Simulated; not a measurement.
# C2H7ClSi: rigid torsion scan, by script

The task is a rigid torsion scan, for C2H7ClSi. SMILES: C[SiH](C)Cl.

Computed with an electronic-structure code through its Python package. Level of theory: r2SCAN/cc-pVDZ.

## Step 1: Starting point

Bond lengths: C1–Si2 1.793 Å, Si2–C3 1.816 Å, Si2–Cl4 2.046 Å, C1–H5 1.108 Å, C1–H6 1.108 Å, C1–H7 1.122 Å, Si2–H8 1.445 Å, C3–H9 1.095 Å, C3–H10 1.133 Å, C3–H11 1.103 Å. Angles (14 of 18 angles, heavy atoms first): C1–Si2–C3 111.1°, C1–Si2–Cl4 109.7°, C3–Si2–Cl4 106.7°, C1–Si2–H8 111.0°, C3–Si2–H8 109.2°, Cl4–Si2–H8 109.0°, Si2–C1–H5 114.5°, Si2–C1–H6 115.4°, Si2–C1–H7 112.3°, Si2–C3–H9 114.3°, Si2–C3–H10 112.7°, Si2–C3–H11 112.9°, H5–C1–H6 107.0°, H5–C1–H7 103.0°.

The script holds or builds the structure itself.

## Step 2: The code

Input file torsion.py:

```python
'''Rigid torsion scan of C2H7ClSi.'''

from dataclasses import dataclass

import dft
from ase import Atoms


@dataclass
class RunConfig:
    basis_set: str = 'cc-pVDZ'
    functional: str = 'r2scan'
    fmax: float = 0.02


opts = RunConfig()

atoms = Atoms(['C', 'Si', 'C', 'Cl', 'H', 'H', 'H', 'H', 'H', 'H', 'H'], positions=[
    (-0.9125, 1.1921, -0.1598),
    (-0.4199, -0.5315, -0.1479),
    (1.2922, -0.7178, 0.4279),
    (-0.4854, -1.2809, -2.0504),
    (-0.3194, 1.8347, -0.8395),
    (-0.9231, 1.6897, 0.8298),
    (-1.9624, 1.3323, -0.5308),
    (-1.2929, -1.3145, 0.6962),
    (2.0268, -0.1473, -0.1508),
    (1.4394, -0.3445, 1.4878),
    (1.6226, -1.7693, 0.4581),
])

# relax first, so that the scan starts from a minimum
first = (
    dft.Crystal.molecule_from_ase(atoms).calculation()
    .basis(gaussian=opts.basis_set)
    .functional(opts.functional)
    .relax(force_tolerance=opts.fmax, max_steps=80)
)
atoms.positions = first.run(threads=1).report['positions_ang']

start = atoms.get_dihedral(2, 1, 0, 4)
energies = {}
for turn in range(0, 121, 15):
    turned = atoms.copy()
    turned.set_dihedral(2, 1, 0, 4, start + turn, indices=[0, 4, 5, 6])
    job = (
        dft.Crystal.molecule_from_ase(turned).calculation()
        .basis(gaussian=opts.basis_set)
        .functional(opts.functional)
    )
    energies[round((start + turn) % 360)] = job.run(threads=1).report['free_energy_ev']
floor = min(energies.values())
print('dihedral C2-Si1-C0-H4 (deg)   E - E(min) (kcal/mol)')
for angle, e in sorted(energies.items()):
    print(f'{angle:8d} {23.060548 * (e - floor):14.3f}  ' + '#' * int(30 * (e - floor) / max(max(energies.values()) - floor, 1e-9)))
```

## Step 3: The calls as engine input

The engine receives this input (first run):

```yaml
crystal:
  periodic: [false, false, false]
  atoms:
    - { symbol: C, position_ang: [-0.9125, 1.1921, -0.1598] }
    - { symbol: Si, position_ang: [-0.4199, -0.5315, -0.1479] }
    - { symbol: C, position_ang: [1.2922, -0.7178, 0.4279] }
    - { symbol: Cl, position_ang: [-0.4854, -1.2809, -2.0504] }
    - { symbol: H, position_ang: [-0.3194, 1.8347, -0.8395] }
    - { symbol: H, position_ang: [-0.9231, 1.6897, 0.8298] }
    - { symbol: H, position_ang: [-1.9624, 1.3323, -0.5308] }
    - { symbol: H, position_ang: [-1.2929, -1.3145, 0.6962] }
    - { symbol: H, position_ang: [2.0268, -0.1473, -0.1508] }
    - { symbol: H, position_ang: [1.4394, -0.3445, 1.4878] }
    - { symbol: H, position_ang: [1.6226, -1.7693, 0.4581] }
basis:
  gaussian:
    orbitals: cc-pVDZ
hamiltonian:
  xc: r2scan
relax:
  f_tol: 0.02
  max_steps: 80
```

## Step 4: Launch

Run with:

```console
$ python torsion.py
```

Log:

```text
dihedral C2-Si1-C0-H4 (deg)   E - E(min) (kcal/mol)
      58          0.000
      73          0.240  ####
      88          0.806  ###############
     103          1.369  #########################
     118          1.599  ##############################
     133          1.358  #########################
     148          0.792  ##############
     163          0.235  ####
     178          0.009
```

Wall time 2.9 min (1 thread of Arm Neoverse N1, shared host); peak memory 0.24 GiB.

## Step 5: The relaxation of run 0, step by step

Step by step:

| step | energy from step 1 (eV) | largest force component (eV/Å) |
| --- | --- | --- |
| 1 | 0.0000 | 2.3903 |
| 2 | -0.2024 | 1.1534 |
| 3 | -0.2101 | 0.3770 |
| 4 | -0.2390 | 0.0838 |
| 5 | -0.2404 | 0.0410 |
| 6 | -0.2406 | 0.0171 |

Step 1 is the start.

Before: Bond lengths: C1–Si2 1.793 Å, Si2–C3 1.816 Å, Si2–Cl4 2.046 Å, C1–H5 1.108 Å, C1–H6 1.108 Å, C1–H7 1.122 Å, Si2–H8 1.445 Å, C3–H9 1.095 Å, C3–H10 1.133 Å, C3–H11 1.103 Å. Angles (14 of 18 angles, heavy atoms first): C1–Si2–C3 111.1°, C1–Si2–Cl4 109.7°, C3–Si2–Cl4 106.7°, C1–Si2–H8 111.0°, C3–Si2–H8 109.2°, Cl4–Si2–H8 109.0°, Si2–C1–H5 114.5°, Si2–C1–H6 115.4°, Si2–C1–H7 112.3°, Si2–C3–H9 114.3°, Si2–C3–H10 112.7°, Si2–C3–H11 112.9°, H5–C1–H6 107.0°, H5–C1–H7 103.0°.

After: Bond lengths: C1–Si2 1.873 Å, Si2–C3 1.873 Å, Si2–Cl4 2.107 Å, C1–H5 1.101 Å, C1–H6 1.103 Å, C1–H7 1.101 Å, Si2–H8 1.497 Å, C3–H9 1.101 Å, C3–H10 1.103 Å, C3–H11 1.101 Å. Angles (14 of 18 angles, heavy atoms first): C1–Si2–C3 113.1°, C1–Si2–Cl4 108.0°, C3–Si2–Cl4 108.1°, C1–Si2–H8 110.6°, C3–Si2–H8 110.6°, Cl4–Si2–H8 106.2°, Si2–C1–H5 111.2°, Si2–C1–H6 110.0°, Si2–C1–H7 110.7°, Si2–C3–H9 111.3°, Si2–C3–H10 110.0°, Si2–C3–H11 110.7°, H5–C1–H6 108.3°, H5–C1–H7 108.2°.

Run 0 is this relaxation; the runs after it count from 1.

## Step 6: Run by run

One row for each of the 9 runs:

| run | turn (°) | energy from run 1 (eV) | SCF cycles | CPU time (s) |
| --- | --- | --- | --- | --- |
| 1 | 0 | 0.0000 | 17 | 11 |
| 2 | 15 | 0.0104 | 17 | 10 |
| 3 | 30 | 0.0349 | 17 | 9.6 |
| 4 | 45 | 0.0594 | 17 | 10 |
| 5 | 60 | 0.0693 | 17 | 9.5 |
| 6 | 75 | 0.0589 | 17 | 9.5 |
| 7 | 90 | 0.0343 | 17 | 10 |
| 8 | 105 | 0.0102 | 17 | 10 |
| 9 | 120 | 0.0004 | 17 | 9.6 |

## Step 7: What came out

```
              quantity     value
         runs compared         9
       range of energy  0.069 eV
lowest point, turn (°)         0
```

What this shows: The lowest point lies at a turn of 0°, the highest 0.069 eV (6.7 kJ/mol) above it at 60°. The grid can miss the true lowest and highest points, and the rest of the molecule is held rigid. Run 0: The relaxation took 5 moves; the largest shift is 0.087 Å, of atom 1 (C). The scan is rigid and the energies are electronic, in a modest basis. With rigid groups the curve can differ much from the relaxed path, the start wasn't checked as a minimum of this torsion, and equivalent turns needn't return to the same energy.
